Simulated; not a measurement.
**CuW: from a guess to a relaxed structure**

Where does this trial cell of CuW go when cell and atoms are let free?

Computed with an electronic-structure code (DFT PBE, scalar-relativistic, plane waves, PAW, unless a step's input says otherwise).

1 further run of the same task is left out (it didn't finish).

### Step 1. Starting point

The structure is tetragonal, space group P4/mmm (No. 123). Conventional cell: a = 2.806 Å, b = 2.806 Å, c = 3.841 Å, α = 90.00°, β = 90.00°, γ = 90.00°. Cu (site symmetry 4/mmm) has 8 W at 2.76 Å and 4 Cu at 2.81 Å as nearest neighbours. W (site symmetry 4/mmm) is surrounded by 8 Cu at 2.76 Å and 4 W at 2.81 Å.

Coordinates:

```cif
data_structure
_symmetry_space_group_name_H-M 'P 1'
_symmetry_Int_Tables_number 1
_cell_length_a 2.8056
_cell_length_b 2.8056
_cell_length_c 3.8409
_cell_angle_alpha 90.000
_cell_angle_beta 90.000
_cell_angle_gamma 90.000
_cell_volume 30.23
loop_
_atom_site_label
_atom_site_type_symbol
_atom_site_fract_x
_atom_site_fract_y
_atom_site_fract_z
_atom_site_occupancy
Cu1 Cu 0.00000 0.00000 0.00000 1
W1 W 0.50000 0.50000 0.50000 1
```

The cell is invented: species swapped into a database cell of CoPt (P4/mmm, No. 123), with Cu on the Co sites and W on the Pt sites. The dimensions are guesses.

### Step 2. The guess as it stands, on a coarse mesh

File input.yaml:

```yaml
crystal:
  lattice:
    - [2.80559568, 0.0, 0.0]
    - [0.0, 2.80559568, 0.0]
    - [0.0, 0.0, 3.84088242]
  atoms:
    - { symbol: Cu, position: [0.0, 0.0, 0.0] }
    - { symbol: W, position: [0.5, 0.5, 0.5] }
basis:
  ecutwfc: 420
kpoints:
  mp_grid: { grid: [6, 6, 4] }
hamiltonian:
  xc: pbe
scf:
  occupations: { method: gaussian, width: 0.1 }
  lower_state_search: "off"
output:
  forces: true
  stress: true
  eigenvalues: true
```

Command:

```bash
> dft run input.yaml --threads 1 --pin off --max-ram 2560MiB --backend cpu --events-out ev --progress --plain --runs-dir out
```

Standard output, shortened:

```text
Warning: RAYON_NUM_THREADS=1 ignored (pool sized by the plan → 1); use --threads N
[...]
Pseudopotentials: kind: paw
Pseudopotential: Cu, paw, valence charge 19, recommended cutoff 420 eV (normal), Cu.paw
Pseudopotential: W, paw, valence charge 14, recommended cutoff 420 eV (normal), W.paw
Functional definition: PBE
[...]
Crystal: 2 atoms, lattice volume = 30.233 Å³
Basis set: ecut = 420 eV, 601 PW (Γ), exchange–correlation on 40×40×54 points (8 copies of the dense FFT grid, shifted against one another)
Bands: 21, of which v1, the nominal top of the filled ones, is band 17 counted from 1 (16 counted from 0)
Symmetry: 16 space group operations
Space group: P4/mmm (ITA 123), of the structure as read, at distance tolerance 3.1e-5 Å
k-points: 30 of 144
[...]
SCF iter   1: F=—  HF=-17009.191250 eV  |F-HF|=—  |Δ(HF+E_count)|=         —  Δρ=9.48e-3  dr2=2.86e-2  ethr=1.77e-3  ⟨swp⟩=5.1  Hψ=2407  notcnv=0
[...]
SCF iter   6: F=-17009.187922 eV  HF=-17009.187922 eV  |F-HF|=4.09e-8  |Δ(HF+E_count)|=   4.51e-7  Δρ=1.24e-5  dr2=4.83e-8  ethr=3.03e-10  ⟨swp⟩=6.9  Hψ=2940  notcnv=0
[...]
SCF converged after 6 iterations
Free energy (F): -17009.187922 eV
[...]
E sigma→0 (E₀):  -17009.185063 eV
Entropy (-TS):   -0.005718 eV (-2.859 meV/atom)
Fermi energy:    17.949549 eV
[...]
--- Forces (eV/Å), atoms counted from 1 ---
  atom   1  Cu    -0.00000000    -0.00000000     0.00000000
  atom   2  W      0.00000000     0.00000000     0.00000000
[...]
--- Stress (GPa, compression-positive) ---
      -17.858127       0.000000       0.000000
        0.000000     -17.858127       0.000000
        0.000000       0.000000     -11.026764
  P = ⅓ Tr σ = -15.5810 GPa (-155.810 kbar)
--- Band table (eV; the first three rows and the last of 30) ---
  k-point 0: bands = ["-94.8461", "-56.0427", "-52.2424", "-52.1668", "-52.1668", "-20.3462", "-19.8437", "-19.8437", "9.1043", "13.0763", "13.6585", "15.0280", "15.0280", "15.5841", "15.9035", "16.8806", "20.2338", "20.5974", "20.5974", "21.8594", "28.5818"]
[...]
```

Run time: 1.4 s. Hardware: 1 thread of Intel Xeon Platinum 8259CL at 2.50GHz (Skylake/Cascade Lake), shared host; peak memory 0.36 GiB.

Read-out: pressure -15.6 GPa, largest force 0.00 eV/Å, gap on this mesh none (metal). A cheap, loose relaxation comes first.

### Step 3. Rough relaxation on the coarse mesh

Changes to input.yaml since step 2:

```diff
@@ -21 +21,6 @@
   eigenvalues: true
+relax:
+  adjacent_minimum: "off"
+  f_tol: 0.04
+  max_steps: 70
+  cell: { stress_tol: 0.4 }
```

Command:

```bash
> dft run input.yaml --threads 1 --pin off --max-ram 2560MiB --backend cpu --events-out ev --progress --plain --runs-dir out
```

Standard output:

```text
Warning: RAYON_NUM_THREADS=1 ignored (pool sized by the plan → 1); use --threads N
Engine: dft, x86_64-unknown-linux-gnu
[... 4 set-up lines as earlier in the session ...]
  parameter kappa = 0.804
  parameter beta = 0.06672455060314922
  exchange = pbe_x(kappa = kappa, mu = beta*pi^2/3)
  correlation = pbe_c(beta = beta)
Crystal: 2 atoms, lattice volume = 30.233 Å³
Basis set: ecut = 420 eV, 601 PW (Γ), exchange–correlation on 40×40×54 points (8 copies of the dense FFT grid, shifted against one another)
Bands: 21, of which v1, the nominal top of the filled ones, is band 17 counted from 1 (16 counted from 0)
[... 2 set-up lines as earlier in the session ...]
k-points: 30 of 144
Non-local potential: Cu, projectors of the file, l = 0: 3, l = 1: 2, l = 2: 3, l = 3: 1
Non-local potential: W, projectors of the file, l = 0: 3, l = 1: 2, l = 2: 2, l = 3: 1
PAW form: soft (Blöchl's): semilocal exchange-correlation on the pseudo side does not see the compensation charge
PAW one-centre angular grid: Cu, 590 points (default); XC on 64 Gauss nodes
PAW one-centre angular grid: W, 590 points (default); XC on 64 Gauss nodes
Initial density: superposition of atomic densities (neutral atoms: chi_scale 0, normalization atom), corrected by the library's trained network
Initial wavefunctions: pseudopotential atomic-orbital guess
Functional: x = pbe(κ = 0.804, μ = 0.2195149727645171), c = pbe(β = 0.06672455060314922)
SCF iter   1: F=—  HF=-17009.191250 eV  |F-HF|=—  |Δ(HF+E_count)|=         —  Δρ=9.48e-3  dr2=2.86e-2  ethr=1.77e-3  ⟨swp⟩=5.1  Hψ=2407  notcnv=0
preconditioner: auto → none  [metal: Δε(μ)=0.089 eV  Ē_g=6.897 eV  σ=0.100 eV  W_gap=0.41  n_scr=6 (ndim 8)  ℏωp=27.8 eV  f_vac=0.000  D(μ)=1.13/eV (n_scr^D=6)  sad-step TF]
SCF iter   2: F=—  HF=-17009.190195 eV  |F-HF|=—  |Δ(HF+E_count)|=   1.06e-3  Δρ=5.87e-3  dr2=1.38e-2  ethr=8.67e-5  ⟨swp⟩=1.1  Hψ=872  notcnv=0
SCF iter   3: F=—  HF=-17009.188293 eV  |F-HF|=—  |Δ(HF+E_count)|=   1.90e-3  Δρ=3.33e-3  dr2=2.56e-3  ethr=4.19e-5  ⟨swp⟩=1.3  Hψ=648  notcnv=0  defer=2
SCF iter   4: F=—  HF=-17009.187900 eV  |F-HF|=—  |Δ(HF+E_count)|=   3.92e-4  Δρ=3.41e-4  dr2=9.84e-6  ethr=7.76e-6  ⟨swp⟩=2.1  Hψ=771  notcnv=0  defer=2
SCF iter   5: F=—  HF=-17009.187921 eV  |F-HF|=—  |Δ(HF+E_count)|=   2.10e-5  Δρ=6.19e-5  dr2=6.18e-7  ethr=2.98e-8  ⟨swp⟩=2.0  Hψ=954  notcnv=0  defer=2
SCF iter   6: F=-17009.187922 eV  HF=-17009.187922 eV  |F-HF|=4.09e-8  |Δ(HF+E_count)|=   4.51e-7  Δρ=1.24e-5  dr2=4.83e-8  ethr=3.03e-10  ⟨swp⟩=6.9  Hψ=2941  notcnv=0
SCF 1 converged in 6 iterations: F = -17009.187922 eV  dr2 = 4.83e-8
relax step   1: F+E_penalty+E_count = -17009.18792186 eV  Δ(F+E_penalty+E_count) = +0.000e0 eV  max|allowed force component| = 1.484e-29 eV/Å  Δτ_max = 0.0000 Å  P = -15.581 GPa  Ω = 30.233 Å³  (6 SCF iters, dr2 threshold 1.00e-7 eV, accepted)
Crystal: 2 atoms, lattice volume = 26.819 Å³
Basis set: ecut = 420 eV, 513 PW (Γ), exchange–correlation on 40×40×54 points (8 copies of the dense FFT grid, shifted against one another)
Initial density: handed on by an earlier stage of this run
Initial wavefunctions: those handed on with the density
iter 1 solved again at ethr=1.91e-3 eV; its pass at ethr=3.10e-3 eV (dr2=6.31e-1 eV) is discarded
SCF iter   1: F=—  HF=-17009.379505 eV  |F-HF|=—  |Δ(HF+E_count)|=         —  Δρ=5.31e-2  dr2=6.34e-1  ethr=1.91e-3  ⟨swp⟩=1.0  Hψ=3259  notcnv=0
preconditioner: auto → none  [insulator: Δε(μ)=0.198 eV  Ē_g=7.602 eV  σ=0.100 eV  W_gap=0.60  n_scr=6 (ndim 8)  ℏωp=29.6 eV  f_vac=0.000  D(μ)=1.65/eV (n_scr^D=18)  ε∞_Penn≈16.1]
SCF iter   2: F=—  HF=-17009.308210 eV  |F-HF|=—  |Δ(HF+E_count)|=   7.13e-2  Δρ=8.48e-3  dr2=3.70e-2  ethr=1.91e-3  ⟨swp⟩=2.0  Hψ=837  notcnv=0
SCF iter   3: F=—  HF=-17009.299166 eV  |F-HF|=—  |Δ(HF+E_count)|=   9.04e-3  Δρ=6.38e-3  dr2=9.42e-3  ethr=1.12e-4  ⟨swp⟩=2.0  Hψ=1134  notcnv=0  defer=2
SCF iter   4: F=—  HF=-17009.297953 eV  |F-HF|=—  |Δ(HF+E_count)|=   1.21e-3  Δρ=6.44e-4  dr2=5.77e-5  ethr=2.86e-5  ⟨swp⟩=1.6  Hψ=661  notcnv=0  defer=2
SCF iter   5: F=—  HF=-17009.297984 eV  |F-HF|=—  |Δ(HF+E_count)|=   3.05e-5  Δρ=1.94e-4  dr2=9.99e-6  ethr=1.75e-7  ⟨swp⟩=2.0  Hψ=907  notcnv=0  defer=2
SCF iter   6: F=—  HF=-17009.297982 eV  |F-HF|=—  |Δ(HF+E_count)|=   1.35e-6  Δρ=4.17e-5  dr2=4.34e-7  ethr=3.03e-8  ⟨swp⟩=1.3  Hψ=640  notcnv=0  defer=2
SCF iter   7: F=-17009.297982 eV  HF=-17009.297982 eV  |F-HF|=2.98e-9  |Δ(HF+E_count)|=   6.55e-8  Δρ=4.39e-6  dr2=4.85e-9  ethr=6.06e-10  ⟨swp⟩=5.8  Hψ=2338  notcnv=0
SCF 2 converged in 7 iterations: F = -17009.297982 eV  dr2 = 4.85e-9
relax step   2: F+E_penalty+E_count = -17009.29798220 eV  Δ(F+E_penalty+E_count) = -1.101e-1 eV  max|allowed force component| = 1.934e-28 eV/Å  Δτ_max = 0.0000 Å  P = +10.046 GPa  Ω = 26.819 Å³  energy of the carried Pulay correction = +1.501e-3 eV  (7 SCF iters, dr2 threshold 2.00e-7 eV, accepted)
Crystal: 2 atoms, lattice volume = 27.965 Å³
Basis set: ecut = 420 eV, 545 PW (Γ), exchange–correlation on 40×40×54 points (8 copies of the dense FFT grid, shifted against one another)
iter 1 solved again at ethr=2.65e-4 eV; its pass at ethr=3.10e-3 eV (dr2=8.74e-2 eV) is discarded
SCF iter   1: F=—  HF=-17009.350765 eV  |F-HF|=—  |Δ(HF+E_count)|=         —  Δρ=1.92e-2  dr2=8.73e-2  ethr=2.65e-4  ⟨swp⟩=1.0  Hψ=3270  notcnv=0
preconditioner: auto → none  [metal: Δε(μ)=0.055 eV  Ē_g=7.682 eV  σ=0.100 eV  W_gap=0.29  n_scr=6 (ndim 8)  ℏωp=29.0 eV  f_vac=0.000  D(μ)=1.46/eV (n_scr^D=14)]
SCF iter   2: F=—  HF=-17009.339386 eV  |F-HF|=—  |Δ(HF+E_count)|=   1.14e-2  Δρ=2.02e-3  dr2=2.13e-3  ethr=2.64e-4  ⟨swp⟩=2.1  Hψ=944  notcnv=0
SCF iter   3: F=—  HF=-17009.338299 eV  |F-HF|=—  |Δ(HF+E_count)|=   1.09e-3  Δρ=1.93e-3  dr2=9.47e-4  ethr=6.46e-6  ⟨swp⟩=2.1  Hψ=1111  notcnv=0  defer=1
SCF iter   4: F=—  HF=-17009.338174 eV  |F-HF|=—  |Δ(HF+E_count)|=   1.25e-4  Δρ=2.42e-4  dr2=3.84e-6  ethr=2.87e-6  ⟨swp⟩=1.8  Hψ=722  notcnv=0  defer=1
SCF iter   5: F=—  HF=-17009.338196 eV  |F-HF|=—  |Δ(HF+E_count)|=   2.20e-5  Δρ=3.92e-5  dr2=3.37e-7  ethr=1.16e-8  ⟨swp⟩=2.0  Hψ=1118  notcnv=0  defer=1
SCF iter   6: F=-17009.338196 eV  HF=-17009.338196 eV  |F-HF|=6.73e-9  |Δ(HF+E_count)|=   5.82e-9  Δρ=4.08e-6  dr2=5.12e-9  ethr=6.06e-10  ⟨swp⟩=6.0  Hψ=2757  notcnv=0
SCF 3 converged in 6 iterations: F = -17009.338196 eV  dr2 = 5.12e-9
relax step   3: F+E_penalty+E_count = -17009.33819621 eV  Δ(F+E_penalty+E_count) = -4.021e-2 eV  max|allowed force component| = 1.141e-29 eV/Å  Δτ_max = 0.0000 Å  P = -0.382 GPa  Ω = 27.965 Å³  energy of the carried Pulay correction = +9.695e-4 eV  (6 SCF iters, dr2 threshold 2.00e-7 eV, accepted)
[... from here on, the SCF cycles and remarks between the steps are left out ...]
relax step   4: F+E_penalty+E_count = -17009.34828978 eV  Δ(F+E_penalty+E_count) = -1.009e-2 eV  max|allowed force component| = 1.578e-30 eV/Å  Δτ_max = 0.0000 Å  P = -0.490 GPa  Ω = 28.001 Å³  energy of the carried Pulay correction = +9.464e-4 eV  (6 SCF iters, dr2 threshold 2.00e-7 eV, accepted)
relax step   5: F+E_penalty+E_count = -17009.35213743 eV  Δ(F+E_penalty+E_count) = -3.848e-3 eV  max|allowed force component| = 7.938e-30 eV/Å  Δτ_max = 0.0000 Å  P = +0.329 GPa  Ω = 27.957 Å³  energy of the carried Pulay correction = +9.575e-4 eV  (6 SCF iters, dr2 threshold 2.00e-7 eV, accepted)
relax step   6: F+E_penalty+E_count = -17009.35225383 eV  Δ(F+E_penalty+E_count) = -1.164e-4 eV  max|allowed force component| = 6.336e-30 eV/Å  Δτ_max = 0.0000 Å  P = +0.070 GPa  Ω = 27.995 Å³  energy of the carried Pulay correction = +9.392e-4 eV  (6 SCF iters, dr2 threshold 2.00e-7 eV, accepted)
relax step   7: F+E_penalty+E_count = -17009.35574385 eV  Δ(F+E_penalty+E_count) = -3.490e-3 eV  max|allowed force component| = 4.807e-30 eV/Å  Δτ_max = 0.0000 Å  P = -1.517 GPa  Ω = 28.277 Å³  energy of the carried Pulay correction = +8.016e-4 eV  (7 SCF iters, accepted)
relax step   8: F+E_penalty+E_count = -17009.35309502 eV  Δ(F+E_penalty+E_count) = +2.649e-3 eV  max|allowed force component| = 1.726e-30 eV/Å  Δτ_max = 0.0000 Å  P = -0.049 GPa  Ω = 28.033 Å³  energy of the carried Pulay correction = +9.189e-4 eV  (6 SCF iters, dr2 threshold 2.00e-7 eV, rejected (line search))
relax step   9: F+E_penalty+E_count = -17009.35661672 eV  Δ(F+E_penalty+E_count) = -8.729e-4 eV  max|allowed force component| = 3.183e-29 eV/Å  Δτ_max = 0.0000 Å  P = -0.317 GPa  Ω = 28.111 Å³  energy of the carried Pulay correction = +8.774e-4 eV  (6 SCF iters, accepted)
relax step  10: F+E_penalty+E_count = -17009.35654420 eV  Δ(F+E_penalty+E_count) = +7.253e-5 eV  max|allowed force component| = 4.881e-30 eV/Å  Δτ_max = 0.0000 Å  P = +0.058 GPa  Ω = 28.084 Å³  energy of the carried Pulay correction = +8.870e-4 eV  (6 SCF iters, dr2 threshold 2.00e-7 eV, rejected (line search))
relax step  11: F+E_penalty+E_count = -17009.35677222 eV  Δ(F+E_penalty+E_count) = -1.555e-4 eV  max|allowed force component| = 3.885e-29 eV/Å  Δτ_max = 0.0000 Å  P = -0.010 GPa  Ω = 28.081 Å³  energy of the carried Pulay correction = +8.896e-4 eV  (6 SCF iters, accepted)
Basis set: ecut = 420 eV, 537 PW (Γ), exchange–correlation on 36×36×60 points (8 copies of the dense FFT grid, shifted against one another)
Initial wavefunctions: pseudopotential atomic-orbital guess (no wavefunctions were taken with the density)
iter 1 solved again at ethr=3.05e-8 eV; its pass at ethr=3.10e-3 eV (dr2=1.01e-5 eV) is discarded
SCF iter   1: F=—  HF=-17009.355602 eV  |F-HF|=—  |Δ(HF+E_count)|=         —  Δρ=9.06e-4  dr2=7.65e-6  ethr=3.05e-8  ⟨swp⟩=3.0  Hψ=4214  notcnv=0
preconditioner: auto → none  [insulator: Δε(μ)=0.109 eV  Ē_g=7.559 eV  σ=0.100 eV  W_gap=0.54  n_scr=6 (ndim 8)  ℏωp=28.9 eV  f_vac=0.000  D(μ)=1.63/eV (n_scr^D=16)  ε∞_Penn≈15.6]
SCF iter   2: F=—  HF=-17009.355839 eV  |F-HF|=—  |Δ(HF+E_count)|=   2.37e-4  Δρ=4.74e-4  dr2=4.83e-6  ethr=2.32e-8  ⟨swp⟩=2.0  Hψ=1035  notcnv=0
SCF iter   3: F=—  HF=-17009.355939 eV  |F-HF|=—  |Δ(HF+E_count)|=   1.00e-4  Δρ=1.19e-4  dr2=1.61e-6  ethr=1.46e-8  ⟨swp⟩=2.1  Hψ=857  notcnv=0
SCF iter   4: F=—  HF=-17009.355940 eV  |F-HF|=—  |Δ(HF+E_count)|=   6.39e-7  Δρ=1.86e-5  dr2=6.55e-9  ethr=4.88e-9  ⟨swp⟩=2.1  Hψ=893  notcnv=0
iter 5 did not close the SCF: its close was put off for the readings that it lacked (scf_convergence_deferred on its scf_iter line)
SCF iter   5: F=-17009.355940 eV  HF=-17009.355940 eV  |F-HF|=9.64e-10  |Δ(HF+E_count)|=   1.53e-7  Δρ=1.75e-6  dr2=1.65e-10  ethr=1.98e-11  ⟨swp⟩=2.1  Hψ=937  notcnv=0
SCF iter   6: F=-17009.355940 eV  HF=-17009.355940 eV  |F-HF|=1.09e-11  |Δ(HF+E_count)|=  9.90e-10  Δρ=2.69e-7  dr2=6.90e-12  ethr=1.00e-12  ⟨swp⟩=2.2  Hψ=2170  notcnv=0
SCF 12 converged in 6 iterations: F = -17009.355940 eV  dr2 = 6.90e-12
relax step  12: F+E_penalty+E_count = -17009.35594002 eV  Δ(F+E_penalty+E_count) = +8.322e-4 eV  max|allowed force component| = 5.108e-29 eV/Å  Δτ_max = 0.0000 Å  P = +0.018 GPa  Ω = 28.081 Å³  stress off target by 2.12e-2 GPa  SCF on the basis re-selected at this cell (its energy is not comparable with the rows above)  (6 SCF iters)
basis re-selected at this cell: Δ(F+E_penalty+E_count) = +8.322e-4 eV, ΔP = +0.028 GPa vs the last step (what re-selecting the basis moved, of the pressure what is left beyond the Pulay correction that the steps carried, after the strain that the cell walked since its last selection, with what the two solves' SCF thresholds leave and, on support functions, any second-order correction that the steps lacked; it is no measure of the basis error at this ecutwfc). The dense FFT grid was sized anew with the basis: this SCF ran on 18×18×30 points, the steps before it on 20×20×27, so part of this shift can come from that change (see relax.cell in the input reference). This SCF's stress stands 2.12e-2 GPa from its target on what of the cell is left free (relax.cell.stress_tol is 4.00e-1 GPa) and its largest allowed force component is 5.11e-29 eV/Å (relax.f_tol is 4.00e-2 eV/Å): within both
SCF converged after 6 iterations
Free energy (F): -17009.355940 eV
Harris-Foulkes:  -17009.355940 eV  (|F-HF|=1.09e-11)
Internal energy: -17009.347806 eV  (E = F + TS)
E sigma→0 (E₀):  -17009.351873 eV
Entropy (-TS):   -0.008134 eV (-4.067 meV/atom)
Fermi energy:    19.538305 eV
--- Per-component energies (eV) ---
  E_band       = -429.672606
  E_kinetic    = 749.032113
  E_local      = -5012.963645  (includes V_loc(G=0)·N_el)
  E_nonlocal   = 385.980080
  E_hartree    = 2185.281388
  E_xc         = -356.737344
  E_vxc        = -354.757259  (∫ρ·V_xc dr)
  E_paw        = -10220.451197  (= ΣΔE_a)
  E_vpaw       = -567.526991  (= ΣTr[D̂ρ^β])
  E_aug_tail   = 0.000197  (compensation charges beyond the density's cutoff)
  E_ewald      = -4739.489397
  E_smearing   = -0.008134  (= −TS)
  E_closure    = -0.000000  (closes the sum)
  Σ components = -17009.355940   (vs F -17009.355940, Δ=0.00e0)
--- Forces (eV/Å), atoms counted from 1 ---
  atom   1  Cu    -0.00000000    -0.00000000     0.00000000
  atom   2  W      0.00000000     0.00000000     0.00000000
  max |Σ_I F_I| component: 9.98e-29 eV/Å
--- Stress (GPa, compression-positive) ---
        0.021196       0.000000       0.000000
        0.000000       0.021196       0.000000
        0.000000       0.000000       0.011822
  P = ⅓ Tr σ = 0.0181 GPa (0.181 kbar)
--- Band table (eV; the first three rows and the last of 30) ---
  k-point 0: bands = ["-93.3491", "-54.1400", "-50.7484", "-50.6564", "-50.6564", "-18.4826", "-17.7158", "-17.7158", "10.3306", "14.1600", "14.9788", "16.6420", "16.7125", "16.7125", "17.3335", "17.7635", "20.3724", "22.9177", "22.9177", "24.8973", "28.9132"]
  k-point 1: bands = ["-93.3491", "-54.1402", "-50.7479", "-50.6564", "-50.6564", "-18.4915", "-17.7158", "-17.7158", "11.0264", "14.1213", "15.1970", "16.3729", "16.8037", "16.8037", "17.0404", "17.3386", "19.2919", "22.5034", "22.5034", "24.8842", "30.8651"]
  k-point 2: bands = ["-93.3492", "-54.1405", "-50.7475", "-50.6564", "-50.6564", "-18.5005", "-17.7158", "-17.7158", "12.4120", "13.2986", "15.6999", "15.8197", "16.3609", "16.9023", "16.9023", "17.3438", "18.5265", "22.1196", "22.1196", "24.8711", "32.4483"]
  k-point 29: bands = ["-93.3427", "-53.9301", "-50.7408", "-50.6952", "-50.6952", "-18.8848", "-18.8848", "-18.1806", "14.3688", "15.4958", "16.0570", "16.0570", "16.7792", "16.8143", "16.8143", "17.7579", "21.6364", "25.5460", "27.6385", "28.1288", "28.1288"]
--- Relaxed structure (11 steps of the walk, 9 accepted, 1 SCFs on fresh bases) ---
  F+E_penalty+E_count = -17009.35594002 eV   max|allowed force component| = 5.108e-29 eV/Å   (the final SCF, on the basis selected at the relaxed cell)
  cell:  # Å, volume = 28.0811 Å³
    - [2.613263629899312, 1.7344901700137402e-34, 0.0]
    - [1.7344901700137402e-34, 2.613263629899312, 0.0]
    - [0.0, 0.0, 4.111941712836823]
  atoms:
    - { symbol: Cu, position: [1.5069947930051e-34, 1.742965507924048e-36, 0.0] }
    - { symbol: W, position: [0.49999999999999994, 0.49999999999999994, 0.49999999999999994] }
```

Run time: 18 s. Hardware: 1 thread of Intel Xeon Platinum 8259CL at 2.50GHz (Skylake/Cascade Lake), shared host; peak memory 0.38 GiB.

The steps of the relaxation:

| step | energy from step 1 (eV/cell) | largest force component (eV/Å) | pressure (GPa) | volume (Å³) |
| --- | --- | --- | --- | --- |
| 1 | 0.0000 | 0.0000 | -15.58 | 30.23 |
| 2 | -0.1101 | 0.0000 | 10.05 | 26.82 |
| 3 | -0.1503 | 0.0000 | -0.38 | 27.97 |
| 4 | -0.1604 | 0.0000 | -0.49 | 28.00 |
| 5 | -0.1642 | 0.0000 | 0.33 | 27.96 |
| 6 | -0.1643 | 0.0000 | 0.07 | 28.00 |
| 7 | -0.1678 | 0.0000 | -1.52 | 28.28 |
| 8 | -0.1652 | 0.0000 | -0.05 | 28.03 |
| 9 | -0.1687 | 0.0000 | -0.32 | 28.11 |
| 10 | -0.1686 | 0.0000 | 0.06 | 28.08 |
| 11 | -0.1688 | 0.0000 | -0.01 | 28.08 |
| 12 | -0.1680 | 0.0000 | 0.02 | 28.08 |

Step 1 is the start. Step 12 repeats the geometry before it on a plane-wave basis chosen anew for that cell, so its energy need not be comparable with the rows above. Steps 8, 10 were tried and not accepted.

|  | before | after | change |
| --- | --- | --- | --- |
| a (Å) | 2.806 | 2.613 | -6.9 % |
| b (Å) | 2.806 | 2.613 | -6.9 % |
| c (Å) | 3.841 | 4.112 | +7.1 % |
| volume (Å³/atom) | 15.12 | 14.04 | -7.1 % |
| shortest distance (Å) | 2.761 | 2.613 | -5.4 % |
| space group (0.01 Å) | P4/mmm | P4/mmm | same |

The run keeps the 16 symmetry operations of the start, so it could not have lowered the symmetry.

[end of part 1 of 2]
